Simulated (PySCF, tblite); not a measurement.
# C6H8BrN3: geometry, infrared bands and NMR shifts

What infrared bands and NMR shifts should C6H8BrN3 (`Cc1nnn(C2CC2)c1Br`) show?

Programs: tblite 0.8.0 and PySCF 2.14.0, with density-fitted response routines of our own. Each step states its level of theory. These are calculated values for one molecule in the gas phase, unless marked as measured. Atoms are numbered from 0 throughout.

## 1. The starting structure

18 atoms, charge 0, multiplicity 1; geometry from: force field or distance geometry start.

Bonds of the start (Å): C0–C1 1.49, C1–N2 1.36, N2–N3 1.34, N3–N4 1.36, N4–C5 1.48, C5–C6 1.51, C6–C7 1.51, N4–C8 1.36, C8–Br9 1.90, C8–C1 1.37, C7–C5 1.51, C0–H10 1.09, C0–H11 1.09, C0–H12 1.08, C5–H13 1.08, C6–H14 1.08, C6–H15 1.08, C7–H16 1.09, C7–H17 1.07.

## 2. Geometry optimisation with GFN2-xTB

Job settings and geometry (Å):

```
{"job": {"kind": "relax", "xc": "GFN2-xTB", "basis": "xTB"}, "charge": 0, "multiplicity": 1}
C      3.353000    -0.266300     0.449200
C      1.947600    -0.249600    -0.051000
N      1.690600    -0.148100    -1.380900
N      0.362800    -0.162300    -1.555800
N     -0.189100    -0.278800    -0.320800
C     -1.652000    -0.362900    -0.116900
C     -2.627200     0.478300    -0.906400
C     -2.422600     0.746800     0.563400
C      0.768200    -0.351200     0.647800
Br     0.518400    -0.537900     2.519600
H      3.511100     0.564000     1.142100
H      3.560300    -1.205100     0.970000
H      4.047900    -0.159700    -0.367800
H     -1.950300    -1.383000     0.094100
H     -2.239700     1.206300    -1.609100
H     -3.555900     0.007800    -1.205200
H     -3.220300     0.460700     1.245000
H     -1.911400     1.647400     0.837500
```

Started as:

```
$ OMP_NUM_THREADS=1 python probes_run.py task.json out
```

This one command runs all jobs of the session in turn.

Log:

```text
step      E/eV     max force
  0    -809.04833    2.938
  1    -809.22726    0.773
  2    -809.25323    0.567
  3    -809.27679    0.429
  4    -809.28586    0.278
  5    -809.29351    0.338
  6    -809.30080    0.397
  7    -809.30951    0.303
  8    -809.31487    0.186
  9    -809.31877    0.170
 10    -809.32231    0.178
 11    -809.32586    0.216
 12    -809.32890    0.162
 13    -809.33078    0.093
 14    -809.33179    0.078
 15    -809.33266    0.093
 16    -809.33356    0.077
 17    -809.33436    0.072
 18    -809.33503    0.054
 19    -809.33560    0.075
 20    -809.33610    0.057
 21    -809.33652    0.057
 22    -809.33685    0.041
 23    -809.33713    0.040
 24    -809.33743    0.049
 25    -809.33778    0.046
 26    -809.33816    0.049
 27    -809.33851    0.050
 28    -809.33880    0.047
 29    -809.33907    0.045
 30    -809.33934    0.037
 31    -809.33964    0.047
 32    -809.33997    0.051
 33    -809.34036    0.079
 34    -809.34082    0.084
 35    -809.34124    0.059
 36    -809.34155    0.042
 37    -809.34179    0.048
 38    -809.34206    0.050
 39    -809.34245    0.062
 40    -809.34295    0.056
 41    -809.34346    0.057
 42    -809.34388    0.063
 43    -809.34422    0.061
 44    -809.34450    0.047
 45    -809.34474    0.033
 46    -809.34492    0.027
 47    -809.34504    0.037
 48    -809.34515    0.038
 49    -809.34526    0.030
 50    -809.34537    0.025
 51    -809.34549    0.024
 52    -809.34560    0.027
 53    -809.34572    0.034
 54    -809.34584    0.037
 55    -809.34600    0.034
 56    -809.34621    0.036
 57    -809.34647    0.046
 58    -809.34677    0.045
 59    -809.34713    0.047
 60    -809.34761    0.067
 61    -809.34822    0.086
 62    -809.34891    0.084
 63    -809.34962    0.077
 64    -809.35021    0.089
 65    -809.35087    0.080
 66    -809.35145    0.058
 67    -809.35203    0.046
 68    -809.35227    0.043
 69    -809.35276    0.036
 70    -809.35304    0.055
 71    -809.35333    0.040
 72    -809.35362    0.034
 73    -809.35383    0.031
 74    -809.35402    0.037
 75    -809.35428    0.034
 76    -809.35453    0.036
 77    -809.35485    0.042
 78    -809.35530    0.053
 79    -809.35607    0.067
 80    -809.35693    0.086
 81    -809.35840    0.174
 82    -809.36015    0.162
 83    -809.36390    0.190
 84    -809.36594    0.188
 85    -809.36864    0.117
 86    -809.37010    0.104
 87    -809.37162    0.100
 88    -809.37262    0.104
 89    -809.37347    0.074
 90    -809.37393    0.068
 91    -809.37427    0.064
 92    -809.37449    0.049
 93    -809.37480    0.052
 94    -809.37524    0.064
 95    -809.37584    0.072
 96    -809.37640    0.075
 97    -809.37693    0.069
 98    -809.37739    0.043
 99    -809.37771    0.058
100    -809.37800    0.037
101    -809.37822    0.030
102    -809.37859    0.035
103    -809.37905    0.053
104    -809.37947    0.056
105    -809.37976    0.049
106    -809.38002    0.039
107    -809.38020    0.042
108    -809.38036    0.035
109    -809.38050    0.035
110    -809.38066    0.034
111    -809.38084    0.039
112    -809.38107    0.032
113    -809.38133    0.048
114    -809.38157    0.031
115    -809.38172    0.047
116    -809.38182    0.024
117    -809.38193    0.020
118    -809.38204    0.017
119    -809.38211    0.019
120    -809.38220    0.019
121    -809.38228    0.014
122    -809.38235    0.015
123    -809.38239    0.012
124    -809.38241    0.011
125    -809.38243    0.009
```

Relaxation path: (not every step is listed)

| step | energy from step 0 (eV) | largest force (eV/Å) |
| --- | --- | --- |
| 0 | 0.0000 | 2.9377 |
| 1 | -0.1789 | 0.7733 |
| 2 | -0.2049 | 0.5674 |
| 3 | -0.2285 | 0.4293 |
| 4 | -0.2375 | 0.2784 |
| 5 | -0.2452 | 0.3381 |
| 6 | -0.2525 | 0.3971 |
| 7 | -0.2612 | 0.3035 |
| 8 | -0.2665 | 0.1864 |
| 19 | -0.2873 | 0.0747 |
| 30 | -0.2910 | 0.0367 |
| 41 | -0.2951 | 0.0569 |
| 52 | -0.2973 | 0.0274 |
| 63 | -0.3013 | 0.0771 |
| 74 | -0.3057 | 0.0374 |
| 85 | -0.3203 | 0.1165 |
| 96 | -0.3281 | 0.0754 |
| 107 | -0.3319 | 0.0417 |
| 118 | -0.3337 | 0.0175 |
| 120 | -0.3339 | 0.0185 |
| 121 | -0.3340 | 0.0143 |
| 122 | -0.3340 | 0.0149 |
| 123 | -0.3341 | 0.0124 |
| 124 | -0.3341 | 0.0110 |
| 125 | -0.3341 | 0.0090 |

Close pairs (by a distance rule), those that changed most:

| bond | before (Å) | after (Å) | change (Å) |
| --- | --- | --- | --- |
| N4–C5 | 1.479 | 1.419 | -0.061 |
| N2–N3 | 1.339 | 1.283 | -0.056 |
| N3–N4 | 1.358 | 1.325 | -0.033 |
| C8–Br9 | 1.898 | 1.871 | -0.027 |
| C1–N2 | 1.358 | 1.344 | -0.015 |
| C6–C7 | 1.508 | 1.495 | -0.013 |
| C1–C8 | 1.375 | 1.386 | +0.012 |
| C5–C7 | 1.513 | 1.501 | -0.012 |

The end geometry stands in the next job.

## 3. Vibrational analysis with GFN2-xTB

Job settings and geometry (Å):

```
{"job": {"kind": "ir", "xc": "GFN2-xTB", "basis": "xTB"}, "charge": 0, "multiplicity": 1}
C      3.363972    -0.384359     0.347179
C      1.940694    -0.078561     0.069596
N      1.523025     0.846956    -0.810542
N      0.240674     0.893413    -0.825093
N     -0.239754     0.008710     0.035996
C     -1.632233    -0.170263     0.241417
C     -2.545917     0.022419    -0.933098
C     -2.515091     1.041147     0.161230
C      0.799189    -0.632280     0.628245
Br     0.588673    -1.975879     1.913157
H      3.768433     0.331166     1.062776
H      3.461387    -1.385308     0.761902
H      3.940152    -0.307361    -0.570991
H     -1.847985    -0.944052     0.966359
H     -2.079156     0.285219    -1.869191
H     -3.399821    -0.630915    -1.019626
H     -3.348261     1.106085     0.843250
H     -2.026741     1.980180    -0.047548
```

Log:

```text
mode    cm-1     km/mol
  1     -16.3      0.20
  2      26.2      0.07
  3      97.3      3.23
  4     121.5      0.66
  5     162.1      1.76
  6     203.3      8.06
  7     267.6      0.22
  8     282.2      0.48
  9     368.2     15.18
 10     423.9      0.01
 11     475.5      0.68
 12     617.1      0.04
 13     625.4      0.20
 14     679.2      0.16
 15     761.4      2.02
 16     798.0      0.65
 17     853.4      0.07
 18     963.9      1.26
 19     974.8      3.79
 20    1007.8      5.17
 21    1035.7     11.04
 22    1041.5     18.82
 23    1062.1      0.01
 24    1073.3     23.37
 25    1078.7      1.35
 26    1081.2      4.04
 27    1089.4     36.04
 28    1148.2      0.01
 29    1229.7      5.02
 30    1281.5     11.21
 31    1288.4     56.59
 32    1335.7     11.33
 33    1385.4     17.73
 34    1402.6     14.06
 35    1407.9      2.12
 36    1434.0      8.38
 37    1455.9      4.11
 38    1471.4      7.29
 39    1475.4      3.73
 40    1536.8     15.54
 41    3005.5     11.73
 42    3034.0     20.17
 43    3051.4      8.87
 44    3063.6     14.63
 45    3098.4      6.33
 46    3099.8     13.14
 47    3113.6      0.28
 48    3130.2     17.78
```

Which atoms move in the most intense modes:

| cm⁻¹ | km/mol | atoms |
| --- | --- | --- |
| 1042 | 18.8 | H14 13 %, H17 13 %, C5 13 %, C8 11 % |
| 1073 | 23.4 | N3 26 %, C8 12 %, H14 12 %, H13 12 % |
| 1089 | 36.0 | C8 43 %, N2 14 %, N3 11 % |
| 1288 | 56.6 | N3 33 %, N2 27 %, N4 16 % |
| 1385 | 17.7 | C1 26 %, N2 19 %, N3 13 %, H11 12 % |
| 1537 | 15.5 | C1 62 %, C8 23 % |
| 3034 | 20.2 | H11 91 % |
| 3130 | 17.8 | H14 35 %, H17 23 %, H15 17 %, H16 14 % |

## 4. NMR shieldings: PBE0/pcSseg-1

Settings changed since step 3:

```diff
@@ -1,2 +1,2 @@
-{"job": {"kind": "ir", "xc": "GFN2-xTB", "basis": "xTB"}, "charge": 0, "multiplicity": 1}
+{"job": {"kind": "nmr", "xc": "PBE0", "basis": "pcSseg-1"}, "charge": 0, "multiplicity": 1}
 C      3.363972    -0.384359     0.347179
```

Method: GIAO PBE0/pcSseg-1 NMR shielding, non-relativistic, gas phase.

Log:

```text
coarse grid: 73552 points
cycle   1  E = -2970.6378837459  dE =  8.343e-01  |g| = 8.703e-01  |ddm| = 4.330e+00
cycle   2  E = -2970.5137154126  dE =  1.242e-01  |g| = 9.981e-01  |ddm| = 1.443e+00
cycle   3  E = -2970.6788407627  dE = -1.651e-01  |g| = 4.121e-01  |ddm| = 1.258e+00
cycle   4  E = -2970.7145680036  dE = -3.573e-02  |g| = 8.758e-02  |ddm| = 4.033e-01
cycle   5  E = -2970.7159639267  dE = -1.396e-03  |g| = 2.161e-02  |ddm| = 8.867e-02
cycle   6  E = -2970.7160619773  dE = -9.805e-05  |g| = 7.490e-03  |ddm| = 2.278e-02
cycle   7  E = -2970.7160718473  dE = -9.870e-06  |g| = 1.562e-03  |ddm| = 7.238e-03
final grid: 156280 points
cycle   8  E = -2970.7160450215  dE =  6.075e-07  |g| = 2.278e-03  |ddm| = 4.283e-03
cycle   9  E = -2970.7160427653  dE =  2.256e-06  |g| = 3.841e-03  |ddm| = 5.532e-03
cycle  10  E = -2970.7160462045  dE = -3.439e-06  |g| = 5.378e-04  |ddm| = 3.667e-03
cycle  11  E = -2970.7160462676  dE = -6.310e-08  |g| = 6.298e-05  |ddm| = 4.510e-04
cycle  12  E = -2970.7160462683  dE = -6.798e-10  |g| = 1.079e-05  |ddm| = 4.935e-05
converged SCF energy = -2970.7160462683

GIAO shielding tensors (ppm)
atom      isotropic    diamagn.    paramagn.     s11        s22        s33       span
  0 C      174.308     244.558     -70.250    164.430    169.575    188.919     24.489
  1 C       40.680     261.710    -221.030    -28.395     34.270    116.165    144.561
  2 N     -115.590     329.827    -445.417   -367.360   -166.646    187.237    554.597
  3 N     -119.821     319.927    -439.748   -373.082   -121.998    135.616    508.698
  4 N       -6.470     333.558    -340.028   -161.944     26.532    116.002    277.945
  5 C      156.369     240.556     -84.187    119.630    137.021    212.456     92.826
  6 C      174.744     253.769     -79.025    141.551    175.071    207.609     66.057
  7 C      174.349     253.969     -79.620    140.469    175.027    207.551     67.082
  8 C       55.435     251.282    -195.847    -14.970     87.806     93.469    108.439
  9 Br    2245.969    3122.650    -876.680   1672.656   2224.633   2840.619   1167.963
 10 H       29.269      26.648       2.622     25.269     26.146     36.394     11.125
 11 H       29.390      28.171       1.219     23.177     31.440     33.553     10.376
 12 H       28.984      26.621       2.363     23.925     26.906     36.122     12.197
 13 H       27.904      30.719      -2.815     18.350     30.439     34.924     16.574
 14 H       30.018      31.564      -1.546     23.824     28.047     38.183     14.359
 15 H       30.617      29.893       0.725     24.700     26.497     40.655     15.954
 16 H       30.620      29.907       0.713     24.730     26.472     40.658     15.927
 17 H       30.098      31.578      -1.480     23.968     28.144     38.182     14.215
```

Run time: 41 s. Hardware: 1 thread of Arm Neoverse V2, shared host; peak memory 1 GiB.

The references, computed at this level on geometries of the same kind, shield at (ppm): ¹H TMS 31.72, ¹³C TMS 186.9, ¹⁵N NH3 267.7, ⁷⁹Br HBr 2622. Their shielding less the atom's gives the shift. The references are single molecules in the gas phase, so shifts against H2O, NH3, PH3, H3PO4 or CFCl3 are not on the usual liquid scales and can be off by tens of ppm. Atoms listed in one row are averaged.

| atoms | environment | σ (ppm) | δ (ppm) | δ scaled to CDCl3 |
| --- | --- | --- | --- | --- |
| C1 | substituted aromatic carbon next to a ring nitrogen | 40.7 | 146.2 | 140.8 |
| C8 | aromatic carbon bearing bromine | 55.4 | 131.5 | 111.6 |
| C5 | three-membered-ring carbon | 156.4 | 30.6 | 27.9 |
| C0 | methyl carbon on an aromatic ring | 174.3 | 12.6 | 10.4 |
| C6, C7 | three-membered-ring carbon | 174.5 | 12.4 | 10.2 |
| H13 | hydrogen on a three-membered-ring carbon | 27.90 | 3.81 | 3.70 |
| H10, H11, H12 | hydrogen on a methyl carbon on an aromatic ring | 29.21 | 2.50 | 2.46 |
| H14, H17 | hydrogen on a three-membered-ring carbon | 30.06 | 1.66 | 1.67 |
| H15, H16 | hydrogen on a three-membered-ring carbon | 30.62 | 1.10 | 1.14 |
| N3 | pyridine-type nitrogen of an azole | -119.8 | 387.6 | – |
| N2 | pyridine-type nitrogen of an azole | -115.6 | 383.3 | – |
| N4 | pyrrole-type ring nitrogen | -6.5 | 274.2 | – |
| Br9 | bromine bonded to C | 2246 | 376 | – |

The scaled column applies a straight-line fit of computed shieldings to shifts measured in CDCl3, with any fitted terms for Cl, Br or S neighbours (root-mean-square error 0.16 ppm for H, 1.9 ppm for C).

Charges from the same density, by scheme (e):

| atoms | Mulliken | IAO | Hirshfeld | ESP fit |
| --- | --- | --- | --- | --- |
| C0 | -0.12 | -0.44 | -0.12 | -0.66 |
| C1 | -0.08 | 0.05 | 0.01 | 0.82 |
| N2 | -0.26 | -0.20 | -0.14 | -0.53 |
| N3 | -0.03 | -0.13 | -0.06 | -0.16 |
| N4 | -0.47 | 0.05 | 0.04 | 0.73 |
| C5 | 0.02 | -0.05 | 0.00 | -0.35 |
| C6, C7 | -0.19 | -0.29 | -0.09 | -0.23 |
| C8 | 0.28 | -0.09 | 0.00 | -0.74 |
| Br9 | -0.08 | 0.06 | 0.04 | 0.08 |

Mayer bond orders: C0–C1 1.08, C1–N2 1.35, N2–N3 1.46, N3–N4 1.20, N4–C5 0.86, C5–C6 0.95, C6–C7 0.96, N4–C8 1.06, C8–Br9 1.03, C8–C1 1.32, C7–C5 0.95.

Ring of atoms C1, N2, N3, N4, C8: NICS(0) -10.9, NICS(1) -12.0, NICS(1)zz -27.8 ppm (means of both faces).

Ring of atoms C5, C6, C7: NICS(0) -40.5, NICS(1) -6.9, NICS(1)zz -21.0 ppm (means of both faces; NICS(1) differs between them: -8.1 and -5.6).

In rings of three or four atoms NICS is ruled by the nearby σ bonds, so it says little on aromaticity.

## 5. Results

| quantity | value |
| --- | --- |
| strongest single infrared mode (GFN2-xTB) | 1288 cm⁻¹, 57 km/mol |
| zero-point energy (GFN2-xTB) | 85.2 kcal/mol |
| ¹³C shifts against TMS (PBE0/pcSseg-1, means over atoms taken as alike) | 146.2, 131.5, 30.6, 12.6, 12.4 ppm |
| ¹H shifts against TMS (PBE0/pcSseg-1, means over atoms taken as alike) | 3.81, 2.50, 1.66, 1.10 ppm |
| ¹⁵N shifts against NH3 (PBE0/pcSseg-1) | 387.6, 383.3, 274.2 ppm |
| ⁷⁹Br shifts against HBr (PBE0/pcSseg-1) | 376 ppm |

What this shows: Over 125 steps the energy fell by 0.334 eV; of the close pairs, N4–C5 changed most, 1.479 to 1.419 Å. The lowest mode is slightly imaginary (16i cm⁻¹), a soft motion within the noise of the Hessian, so the minimum is not strictly shown. The strongest single mode, at 1288 cm⁻¹, is carried by N3, N2, N4. GFN2-xTB is a fitted tight-binding method: band positions and strengths are rough. Its intensities can rank the bands wrongly. C8 stands next to heavy halogen, whose spin-orbit shielding this run leaves out, so the computed shift lies too far downfield, most of all for carbon beside Br or I. At PBE0/pcSseg-1: Shielding is most anisotropic at Br9 (span 1168 ppm, paramagnetic term -877 ppm). NICS(1)zz of -28 ppm above the planar ring from C1 marks a diatropic (aromatic) ring current. Spin-orbit coupling is left out, which matters for shieldings and couplings at and beside the heavy atoms.
